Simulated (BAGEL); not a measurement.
**One shape, several levels: [BCOF2]+ (SMILES [O+]#CB(F)F)**

We compute a comparison of 4 runs (B3LYP/6-31G*, B3LYP/aug-cc-pVDZ, PBE0/aug-cc-pVDZ, RI-MP2/aug-cc-pVDZ) of [BCOF2]+. 

Program for the calculation: BAGEL 1.2.2.

3 further runs of the same task are left out: 2 that didn't finish, 1 set aside as unsound or not needed.

**1. The system as given**

The species is [BCOF2]+ (5 atoms), meant as a singlet with charge +1. SMILES: `[O+]#CB(F)F`. The coordinates come from a GFN2-xTB relaxation.

Bond lengths: O1–C2 1.098 Å, C2–B3 1.658 Å, B3–F4 1.273 Å, B3–F5 1.273 Å. Angles: O1–C2–B3 179.5°, C2–B3–F4 117.1°, C2–B3–F5 116.7°, F4–B3–F5 126.1°.

**2. A single-point energy at B3LYP/6-31G(d) (density fitting with qzvpp-jkfit, spherical functions) (run 1)**

File input.json:

```json
{ "bagel" : [

{
  "title" : "molecule",
  "basis" : "6-31gs.json",
  "df_basis" : "qzvpp-jkfit",
  "angstrom" : "true",
  "geometry" : [
    { "atom" : "O", "xyz" : [    0.938200,   -1.316780,    1.346110 ] },
    { "atom" : "C", "xyz" : [    0.445030,   -0.634620,    0.641090 ] },
    { "atom" : "B", "xyz" : [   -0.290580,    0.407260,   -0.418110 ] },
    { "atom" : "F", "xyz" : [   -1.345400,   -0.004890,   -0.999910 ] },
    { "atom" : "F", "xyz" : [    0.252750,    1.549030,   -0.569190 ] }
  ]
},
{ "title" : "ks", "xc_func" : "b3lyp", "charge" : 1 },
{ "title" : "print", "file" : "orbitals.molden", "orbitals" : "true" }

]}
```

The basis set 6-31G* is read from a file made from the Basis Set Exchange's data (not shown).

On the command line:

```
$ BAGEL_NUM_THREADS=1 BAGEL input.json > input.out
```

What it wrote:

```text
* using 1 threads per process

  ===============================================================
  ===============================================================

  *** Geometry ***

  { "atom" : "O", "xyz" : [      1.772941,     -2.488354,      2.543779 ] },
  { "atom" : "C", "xyz" : [      0.840985,     -1.199258,      1.211485 ] },
  { "atom" : "B", "xyz" : [     -0.549117,      0.769610,     -0.790113 ] },
  { "atom" : "F", "xyz" : [     -2.542438,     -0.009241,     -1.889556 ] },
  { "atom" : "F", "xyz" : [      0.477628,      2.927242,     -1.075613 ] },

  Number of auxiliary basis functions:      381

  Since a DF basis is specified, we compute 2- and 3-index integrals:
    o Being stored without compression. Storage requirement is 0.015 GB

  Number of basis functions:       70
  Number of electrons      :       37

    * METHOD: MOLECULE                             0.31

  *** Kohn-Sham DFT ***

    * Removing 8002 points whose weight is below 1.00e-10
    * Grid points: 66528

  === Nuclear Repulsion ===
   141.1179752817

       - DIIS with orbital gradients will be used.

  === KS iteration (b3lyp / 6-31gs.json) ===
      0       -312.67889887          0.14063091           0.40
      1       -260.42717407          0.16324154           0.44
      2       -276.54577314          0.17753439           0.43
[... 18 lines of this table left out ...]
     21       -337.62419360          0.00000000           0.46
    * SCF iteration converged.

    * Permanent dipole moment:
           (   -0.465508,     0.668107,    -0.668473) a.u.

    * METHOD: KS                                  10.28

    * METHOD: PRINT                                0.01

  ===============================================================
```

Wall time 11 s (1 thread of Intel Xeon at 2.50GHz (Skylake/Cascade Lake), shared host); peak memory 0.24 GiB.

**3. A single-point energy at B3LYP/aug-cc-pVDZ (density fitting with qzvpp-jkfit) (run 2)**

File calc.json:

```json
{ "bagel" : [

{
  "title" : "molecule",
  "basis" : "aug-cc-pvdz.json",
  "df_basis" : "qzvpp-jkfit",
  "angstrom" : true,
  "geometry" : [
    { "atom" : "O", "xyz" : [    0.938200,   -1.316780,    1.346110 ] },
    { "atom" : "C", "xyz" : [    0.445030,   -0.634620,    0.641090 ] },
    { "atom" : "B", "xyz" : [   -0.290580,    0.407260,   -0.418110 ] },
    { "atom" : "F", "xyz" : [   -1.345400,   -0.004890,   -0.999910 ] },
    { "atom" : "F", "xyz" : [    0.252750,    1.549030,   -0.569190 ] }
  ]
},
{
  "title" : "ks",
  "xc_func" : "b3lyp",
  "charge" : 1
},
{
  "title" : "print",
  "file" : "orbitals.molden",
  "orbitals" : true
}

]}
```

The basis set aug-cc-pVDZ is read from a file made from the Basis Set Exchange's data (not shown).

On the command line:

```
$ BAGEL_NUM_THREADS=1 BAGEL calc.json > calc.out
```

What it wrote:

```text
* using 1 threads per process

  ===============================================================
  ===============================================================

  *** Geometry ***

  { "atom" : "O", "xyz" : [      1.772941,     -2.488354,      2.543779 ] },
  { "atom" : "C", "xyz" : [      0.840985,     -1.199258,      1.211485 ] },
  { "atom" : "B", "xyz" : [     -0.549117,      0.769610,     -0.790113 ] },
  { "atom" : "F", "xyz" : [     -2.542438,     -0.009241,     -1.889556 ] },
  { "atom" : "F", "xyz" : [      0.477628,      2.927242,     -1.075613 ] },

  Number of auxiliary basis functions:      381

  Since a DF basis is specified, we compute 2- and 3-index integrals:
    o Being stored without compression. Storage requirement is 0.040 GB

  Number of basis functions:      115
  Number of electrons      :       37

    * METHOD: MOLECULE                             0.56

  *** Kohn-Sham DFT ***

    * Removing 8002 points whose weight is below 1.00e-10
    * Grid points: 66528

  === Nuclear Repulsion ===
   141.1179752817

       - DIIS with orbital gradients will be used.

  === KS iteration (b3lyp / aug-cc-pvdz.json) ===
      0       -311.72184005          0.09156543           0.67
      1       -263.68398980          0.12763886           0.75
      2       -276.28772685          0.14255415           0.84
[... 20 lines of this table left out ...]
     23       -337.66463002          0.00000000           0.70
    * SCF iteration converged.

    * Permanent dipole moment:
           (   -0.474066,     0.680476,    -0.680794) a.u.

    * METHOD: KS                                  18.54

    * METHOD: PRINT                                0.03

  ===============================================================
```

Wall time 20 s (1 thread of Intel Xeon at 2.50GHz (Skylake/Cascade Lake), shared host); peak memory 0.37 GiB.

Run 3 isn't shown in full; the table further down has it.

**4. A single-point energy at RI-MP2/aug-cc-pVDZ (density fitting with qzvpp-jkfit) (run 4)**

File mp2.json:

```json
{ "bagel" : [

{
  "title" : "molecule",
  "basis" : "aug-cc-pvdz.json",
  "df_basis" : "qzvpp-jkfit",
  "angstrom" : true,
  "geometry" : [
    { "atom" : "O", "xyz" : [    0.938200,   -1.316780,    1.346110 ] },
    { "atom" : "C", "xyz" : [    0.445030,   -0.634620,    0.641090 ] },
    { "atom" : "B", "xyz" : [   -0.290580,    0.407260,   -0.418110 ] },
    { "atom" : "F", "xyz" : [   -1.345400,   -0.004890,   -0.999910 ] },
    { "atom" : "F", "xyz" : [    0.252750,    1.549030,   -0.569190 ] }
  ]
},
{
  "title" : "hf",
  "charge" : 1
},
{
  "title" : "mp2",
  "charge" : 1,
  "ncore" : 5
}

]}
```

The basis set aug-cc-pVDZ is read from a file made from the Basis Set Exchange's data (not shown).

On the command line:

```
$ BAGEL_NUM_THREADS=1 BAGEL mp2.json > mp2.out
```

What it wrote:

```text
* using 1 threads per process

  ===============================================================
  ===============================================================

  *** Geometry ***

[... 29 lines left out ...]
    * SCF iteration converged.
[... 1 line left out ...]
    * Permanent dipole moment:
[... 2 lines left out ...]
    * METHOD: HF                                   2.11

  *** RHF ***

  === Nuclear Repulsion ===
   141.1179752817

      * DIIS with orbital gradients will be used.

  === RHF iteration (aug-cc-pvdz.json) ===
      0       -336.13306018          0.00000001           0.10
    * SCF iteration converged.

    * Permanent dipole moment:
           (   -0.477823,     0.689345,    -0.686537) a.u.

  === DF-MP2 calculation ===

    * freezing 5 orbitals
    * 3-index integral transformation done
    * assembly done

      MP2 correlation energy:   -0.7734165972      0.12

      MP2 total energy:       -336.9064767724

    * METHOD: MP2                                  0.40

  ===============================================================
```

It took 3.6 s on 1 thread of Intel Xeon at 2.50GHz (Skylake/Cascade Lake), shared host.

**5. Overview of the runs**

```csv
run,level,frozen core orbitals,energy (Eh),HOMO energy (eV),LUMO energy (eV),HOMO–LUMO gap (eV),wall time
1,"B3LYP/6-31G* (density fitting with qzvpp-jkfit, spherical functions)",–,-337.624194,-18.79,-10.45,8.34,11 s
2,B3LYP/aug-cc-pVDZ (density fitting with qzvpp-jkfit),–,-337.664630,-19.12,-10.66,8.46,20 s
3,PBE0/aug-cc-pVDZ (density fitting with qzvpp-jkfit),–,-337.315032,-19.46,-10.37,9.09,17 s
4,RI-MP2/aug-cc-pVDZ (density fitting with qzvpp-jkfit),5,-336.906477,–,–,–,3.6 s
```

**6. Summary of results**

| quantity | value |
| --- | --- |
| run 4: total energy | -336.90648 Eh |
| run 4: correlation energy (5 core orbitals frozen) | -773.4 mEh |

What this shows: Over runs 1, 2, 3 the HOMO–LUMO gap runs from 8.34 eV (B3LYP/6-31G*) to 9.09 eV (PBE0/aug-cc-pVDZ). The two ends differ in method and basis. Totals of different functionals can't be ranked against each other. All runs together took 51 s, the longest 20 s.
